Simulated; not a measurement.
**SbMo: LDA, GGA and meta-GGA on one cell**

How much do pressure and electronic structure of SbMo hang on the functional? The cell is held and solved under LDA, PBEsol, r²SCAN. Some runs scale the volume too.

Computed with an electronic-structure code (DFT, scalar-relativistic, functionals as named in each step, unless a step's input says otherwise).

1 further run of the same task is left out (set aside as unsound or not needed).

### 1 The structure to begin with

Symmetry: Fm-3m, No. 225, cubic system. Conventional cell: a = 5.520 Å, b = 5.520 Å, c = 5.520 Å, α = 90.00°, β = 90.00°, γ = 90.00°. Mo (site symmetry m-3m) is surrounded by 6 Sb at 2.76 Å. Sb (site symmetry m-3m) is surrounded by 6 Mo at 2.76 Å.

As a file:

```cif
data_structure
_symmetry_space_group_name_H-M 'Fm-3m'
_symmetry_Int_Tables_number 225
_cell_length_a 5.5205
_cell_length_b 5.5205
_cell_length_c 5.5205
_cell_angle_alpha 90.000
_cell_angle_beta 90.000
_cell_angle_gamma 90.000
_cell_volume 168.24
loop_
_atom_site_label
_atom_site_type_symbol
_atom_site_symmetry_multiplicity
_atom_site_Wyckoff_symbol
_atom_site_fract_x
_atom_site_fract_y
_atom_site_fract_z
_atom_site_occupancy
Mo1 Mo 4 a 0.00000 0.00000 0.00000 1
Sb1 Sb 4 b 0.50000 0.00000 0.00000 1
```

The file gives the conventional cell by its symmetry; the runs use the cell typed in the input.

Atoms are numbered in the order of the input: Mo1, Sb2.

### 2 LDA, LAPW

Input file input.yaml:

```yaml
crystal:
  lattice:
    - [0.0, 2.7602407532, 2.7602407532]
    - [2.7602407532, 0.0, 2.7602407532]
    - [2.7602407532, 2.7602407532, 0.0]
  atoms:
    - { symbol: Mo, position: [0.0, 0.0, 0.0] }
    - { symbol: Sb, position: [0.5, 0.5, 0.5] }
kpoints:
  mp_grid: { grid: [10, 10, 10] }
  band_path:
    path:
      - [0.0, 0.0, 0.0]
      - [0.5, 0.0, 0.5]
      - [0.625, 0.25, 0.625]
      - [0.375, 0.375, 0.75]
      - [0.0, 0.0, 0.0]
      - [0.5, 0.5, 0.5]
      - [0.5, 0.25, 0.75]
      - [0.5, 0.0, 0.5]
    npoints: 5
scf:
  occupations: { method: fermi_dirac, width: 0.03 }
hamiltonian:
  xc: lda
  pseudopotentials: { kind: all_electron, lapw: { basis_error: 0.001 } }
output:
  forces: true
  stress: true
  eigenvalues: true
```

Started as:

```sh
$ dft run input.yaml --threads 1 --pin off --max-ram 2048MiB --backend cpu --events-out ev --progress --plain --runs-dir out
```

The log of the run (excerpt; [...] marks lines left out):

```text
LAPW: plane waves up to 8.151 Å⁻¹, error target 1.0e-3 eV per atom; small_component_spin mean_spin; Mo in spheres of 1.358 Å, 30 of its electrons in bands, Dirac shells []; Sb in spheres of 1.402 Å, 23 of its electrons in bands, Dirac shells []
[...]
Pseudopotentials: kind: all_electron
Pseudopotential: Mo, LAPW, valence charge 30, Koelling and Harmon's equation, gaussian nucleus
Pseudopotential: Sb, LAPW, valence charge 23, Koelling and Harmon's equation, gaussian nucleus
Functional definition: SPW92
[...]
Crystal: 2 atoms, lattice volume = 42.060 Å³
Basis set: ecut = 253.14324878397417 eV, 387 PW (Γ), exchange–correlation at level 2
Bands: 32, of which v1, the nominal top of the filled ones, is band 27 counted from 1 (26 counted from 0)
Symmetry: 48 space group operations
Space group: Fm-3m (ITA 225), of the structure as read, at distance tolerance 3.5e-5 Å
k-points: 47 of 1000
[...]
SCF iter   1: F=—  HF=-286283.336749 eV  |F-HF|=—  |Δ(HF+E_count)|=         —  Δρ=3.35e-2  dr2=7.32e-1  ethr=1.38e-3  ⟨swp⟩=2.0  Hψ=9347  notcnv=0
[...]
SCF iter   9: F=-286282.890002 eV  HF=-286282.890002 eV  |F-HF|=2.33e-9  |Δ(HF+E_count)|=   2.20e-7  Δρ=8.51e-6  dr2=2.62e-8  ethr=1.21e-9  ⟨swp⟩=2.0  Hψ=4373  notcnv=0
[...]
NSCF: frozen V_eff on 36 k-points
SCF converged after 9 iterations
Free energy (F): -286282.890002 eV
[...]
E sigma→0 (E₀):  -286282.884941 eV
Entropy (-TS):   -0.010123 eV (-5.062 meV/atom)
Fermi energy:    17.747417 eV
[...]
--- Forces (eV/Å), atoms counted from 1 ---
  atom   1  Mo     0.00000000     0.00000000    -0.00000000
  atom   2  Sb     0.00000000     0.00000000     0.00000000
[...]
--- Stress (GPa, compression-positive) ---
       -7.448652       0.000000       0.000000
        0.000000      -7.448652      -0.000000
        0.000000      -0.000000      -7.448652
  P = ⅓ Tr σ = -7.4487 GPa (-74.487 kbar)
--- Band table (eV; the first three rows and the last of 47) ---
[...]
```

It took 18 s on 1 thread of Arm Neoverse V2, shared host.

Result: pressure -7.45 GPa; no gap.

### 3 LDA, PAW

Changes to input.yaml since step 2:

```diff
@@ -25,3 +25,3 @@
   xc: lda
-  pseudopotentials: { kind: all_electron, lapw: { basis_error: 0.001 } }
+  pseudopotentials: { kind: paw }
 output:
@@ -30 +30,2 @@
   eigenvalues: true
+  efg: { contact_densities: true }
```

Started as:

```sh
$ dft run input.yaml --threads 1 --pin off --max-ram 2048MiB --backend cpu --events-out ev --progress --plain --runs-dir out
```

The log of the run (excerpt; [...] marks lines left out):

```text
Mo, Sb: output.efg is read without spin–orbit coupling, which moves field gradients at and beside such atoms by some per cent and up to a factor of two; PAW files take it under magnetization.noncollinear and magnetization.spin_orbit
[...]
Pseudopotentials: kind: paw
Pseudopotential: Mo, paw, valence charge 14, recommended cutoff 420 eV (normal)
Pseudopotential: Sb, paw, valence charge 15, recommended cutoff 420 eV (normal)
[... 1 set-up line as earlier in the session ...]
[...]
Crystal: 2 atoms, lattice volume = 42.060 Å³
Basis set: ecut = 420 eV, 869 PW (Γ)
Bands: 19, of which v1, the nominal top of the filled ones, is band 15 counted from 1 (14 counted from 0)
[... 2 set-up lines as earlier in the session ...]
k-points: 47 of 1000
[...]
  atom   2  Sb     0.00000000    -0.00000000    -0.00000000
[...]
--- Stress (GPa, compression-positive) ---
       -7.490143       0.000000       0.000000
        0.000000      -7.490143       0.000000
        0.000000      -0.000000      -7.490143
  P = ⅓ Tr σ = -7.4901 GPa (-74.901 kbar)
--- PAW observables at the nuclei: V_zz in 10²¹ V/m², potentials from the cell's mean, atoms counted from 1 ---
  atom   1  Mo V_zz =    +0.000000   η = 0.0000   by run symmetry: forbidden
            electrostatic potential = -6357.546009 V   contact ρ = 592687.580755 e/Å³
  atom   2  Sb V_zz =    -0.000000   η = 0.0000   by run symmetry: forbidden
            electrostatic potential = -8415.167793 V   contact ρ = 1344704.373894 e/Å³
--- Band table (eV; the first three rows and the last of 47) ---
  k-point 0: bands = ["-45.8139", "-19.9818", "-19.9818", "-19.9818", "-14.0333", "-14.0333", "-13.9740", "-13.9740", "-13.9740", "2.9799", "13.6077", "13.6077", "13.6077", "14.0223", "14.0223", "16.0906", "16.0906", "16.0906", "21.2465"]
[...]
```

Run time: 4.3 s. Hardware: 1 thread of Arm Neoverse V2, shared host.

This run gives: pressure -7.49 GPa; no gap.

### 4 PBEsol, LAPW

Changes to input.yaml since step 3:

```diff
@@ -24,4 +24,4 @@
 hamiltonian:
-  xc: lda
-  pseudopotentials: { kind: paw }
+  xc: pbesol
+  pseudopotentials: { kind: all_electron, lapw: { basis_error: 0.001 } }
 output:
@@ -30,2 +30 @@
   eigenvalues: true
-  efg: { contact_densities: true }
```

Started as:

```sh
$ dft run input.yaml --threads 1 --pin off --max-ram 2048MiB --backend cpu --events-out ev --progress --plain --runs-dir out
```

The log of the run (excerpt; [...] marks lines left out):

```text
LAPW: plane waves up to 8.154 Å⁻¹, error target 1.0e-3 eV per atom; small_component_spin mean_spin; Mo in spheres of 1.359 Å, 30 of its electrons in bands, Dirac shells []; Sb in spheres of 1.401 Å, 23 of its electrons in bands, Dirac shells []
[...]
[... 3 set-up lines as earlier in the session ...]
Functional definition: PBEsol
[...]
Crystal: 2 atoms, lattice volume = 42.060 Å³
Basis set: ecut = 253.29798565215782 eV, 387 PW (Γ), exchange–correlation at level 2
Bands: 32, of which v1, the nominal top of the filled ones, is band 27 counted from 1 (26 counted from 0)
[... 2 set-up lines as earlier in the session ...]
k-points: 47 of 1000
[...]
SCF iter   1: F=—  HF=-286409.982198 eV  |F-HF|=—  |Δ(HF+E_count)|=         —  Δρ=3.46e-2  dr2=7.76e-1  ethr=1.46e-3  ⟨swp⟩=2.0  Hψ=9343  notcnv=0
[...]
SCF iter   9: F=-286409.517726 eV  HF=-286409.517726 eV  |F-HF|=1.57e-9  |Δ(HF+E_count)|=   1.38e-7  Δρ=8.88e-6  dr2=2.82e-8  ethr=9.32e-10  ⟨swp⟩=2.0  Hψ=4370  notcnv=0
[...]
NSCF: frozen V_eff on 36 k-points
SCF converged after 9 iterations
Free energy (F): -286409.517726 eV
[...]
E sigma→0 (E₀):  -286409.512741 eV
Entropy (-TS):   -0.009971 eV (-4.985 meV/atom)
Fermi energy:    17.909183 eV
[...]
--- Forces (eV/Å), atoms counted from 1 ---
  atom   1  Mo    -0.00000000    -0.00000000    -0.00000000
  atom   2  Sb    -0.00000000    -0.00000000    -0.00000000
[...]
--- Stress (GPa, compression-positive) ---
       -4.883996       0.000000       0.000000
        0.000000      -4.883996      -0.000000
        0.000000      -0.000000      -4.883996
  P = ⅓ Tr σ = -4.8840 GPa (-48.840 kbar)
--- Band table (eV; the first three rows and the last of 47) ---
[...]
```

Wall time 19 s (1 thread of Arm Neoverse V2, shared host).

This run gives: pressure -4.88 GPa; no gap.

### 5 PBEsol, PAW

Changes to input.yaml since step 4:

```diff
@@ -25,3 +25,3 @@
   xc: pbesol
-  pseudopotentials: { kind: all_electron, lapw: { basis_error: 0.001 } }
+  pseudopotentials: { kind: paw }
 output:
@@ -30 +30,2 @@
   eigenvalues: true
+  efg: { contact_densities: true }
```

Started as:

```sh
$ dft run input.yaml --threads 1 --pin off --max-ram 2048MiB --backend cpu --events-out ev --progress --plain --runs-dir out
```

The log of the run (excerpt; [...] marks lines left out):

```text
Mo, Sb: output.efg is read without spin–orbit coupling, which moves field gradients at and beside such atoms by some per cent and up to a factor of two; PAW files take it under magnetization.noncollinear and magnetization.spin_orbit
[...]
[... 4 set-up lines as earlier in the session ...]
[...]
Crystal: 2 atoms, lattice volume = 42.060 Å³
Basis set: ecut = 420 eV, 869 PW (Γ), exchange–correlation on 54×54×54 points (8 copies of the dense FFT grid, shifted against one another)
Bands: 19, of which v1, the nominal top of the filled ones, is band 15 counted from 1 (14 counted from 0)
[... 2 set-up lines as earlier in the session ...]
k-points: 47 of 1000
[...]
  atom   2  Sb     0.00000000    -0.00000000     0.00000000
[...]
--- Stress (GPa, compression-positive) ---
       -4.896600       0.000000       0.000000
        0.000000      -4.896600      -0.000000
        0.000000       0.000000      -4.896600
  P = ⅓ Tr σ = -4.8966 GPa (-48.966 kbar)
--- PAW observables at the nuclei: V_zz in 10²¹ V/m², potentials from the cell's mean, atoms counted from 1 ---
  atom   1  Mo V_zz =    +0.000000   η = 0.0000   by run symmetry: forbidden
            electrostatic potential = -6357.314095 V   contact ρ = 594279.983358 e/Å³
  atom   2  Sb V_zz =    +0.000000   η = 0.0000   by run symmetry: forbidden
            electrostatic potential = -8415.224399 V   contact ρ = 1348115.936313 e/Å³
--- Band table (eV; the first three rows and the last of 47) ---
  k-point 0: bands = ["-45.7024", "-19.8463", "-19.8463", "-19.8463", "-13.9064", "-13.9064", "-13.8483", "-13.8483", "-13.8483", "3.1702", "13.7553", "13.7553", "13.7553", "14.1748", "14.1748", "16.2889", "16.2889", "16.2889", "21.4968"]
[...]
```

Wall time 4.5 s (1 thread of Arm Neoverse V2, shared host).

In short: pressure -4.90 GPa; no gap.

### 6 PBEsol, LAPW, volume × 0.96

Input file input.yaml:

```yaml
crystal:
  lattice:
    - [0.0, 2.7229356294, 2.7229356294]
    - [2.7229356294, 0.0, 2.7229356294]
    - [2.7229356294, 2.7229356294, 0.0]
  atoms:
    - { symbol: Mo, position: [0.0, 0.0, 0.0] }
    - { symbol: Sb, position: [0.5, 0.5, 0.5] }
kpoints:
  mp_grid: { grid: [10, 10, 10] }
scf:
  occupations: { method: fermi_dirac, width: 0.03 }
hamiltonian:
  xc: pbesol
  pseudopotentials: { kind: all_electron, lapw: { basis_error: 0.001 } }
output:
  forces: true
  stress: true
  eigenvalues: true
```

Started as:

```sh
$ dft run input.yaml --threads 1 --pin off --max-ram 2048MiB --backend cpu --events-out ev --progress --plain --runs-dir out
```

The log of the run (excerpt; [...] marks lines left out):

```text
LAPW: plane waves up to 8.282 Å⁻¹, error target 1.0e-3 eV per atom; small_component_spin mean_spin; Mo in spheres of 1.339 Å, 30 of its electrons in bands, Dirac shells []; Sb in spheres of 1.384 Å, 23 of its electrons in bands, Dirac shells []
[...]
[... 4 set-up lines as earlier in the session ...]
[...]
Crystal: 2 atoms, lattice volume = 40.378 Å³
Basis set: ecut = 261.3479170036935 eV, 387 PW (Γ), exchange–correlation at level 2
Bands: 32, of which v1, the nominal top of the filled ones, is band 27 counted from 1 (26 counted from 0)
[... 1 set-up line as earlier in the session ...]
Space group: Fm-3m (ITA 225), of the structure as read, at distance tolerance 3.4e-5 Å
k-points: 47 of 1000
[...]
SCF iter   1: F=—  HF=-286409.966232 eV  |F-HF|=—  |Δ(HF+E_count)|=         —  Δρ=3.41e-2  dr2=6.90e-1  ethr=1.30e-3  ⟨swp⟩=2.0  Hψ=9348  notcnv=0
[...]
SCF iter   9: F=-286409.542637 eV  HF=-286409.542637 eV  |F-HF|=2.33e-10  |Δ(HF+E_count)|=   1.43e-7  Δρ=8.48e-6  dr2=2.33e-8  ethr=8.69e-10  ⟨swp⟩=2.0  Hψ=4367  notcnv=0
[...]
SCF converged after 9 iterations
Free energy (F): -286409.542637 eV
[...]
E sigma→0 (E₀):  -286409.538026 eV
Entropy (-TS):   -0.009221 eV (-4.611 meV/atom)
Fermi energy:    18.815883 eV
[...]
--- Forces (eV/Å), atoms counted from 1 ---
  atom   1  Mo     0.00000000     0.00000000    -0.00000000
  atom   2  Sb     0.00000000     0.00000000     0.00000000
[...]
--- Stress (GPa, compression-positive) ---
        0.346743       0.000000       0.000000
        0.000000       0.346743      -0.000000
        0.000000      -0.000000       0.346743
  P = ⅓ Tr σ = 0.3467 GPa (3.467 kbar)
--- Band table (eV; the first three rows and the last of 47) ---
[...]
```

It took 16 s on 1 thread of Arm Neoverse V2, shared host.

This run gives: pressure 0.35 GPa; no gap.

[end of part 1 of 2]
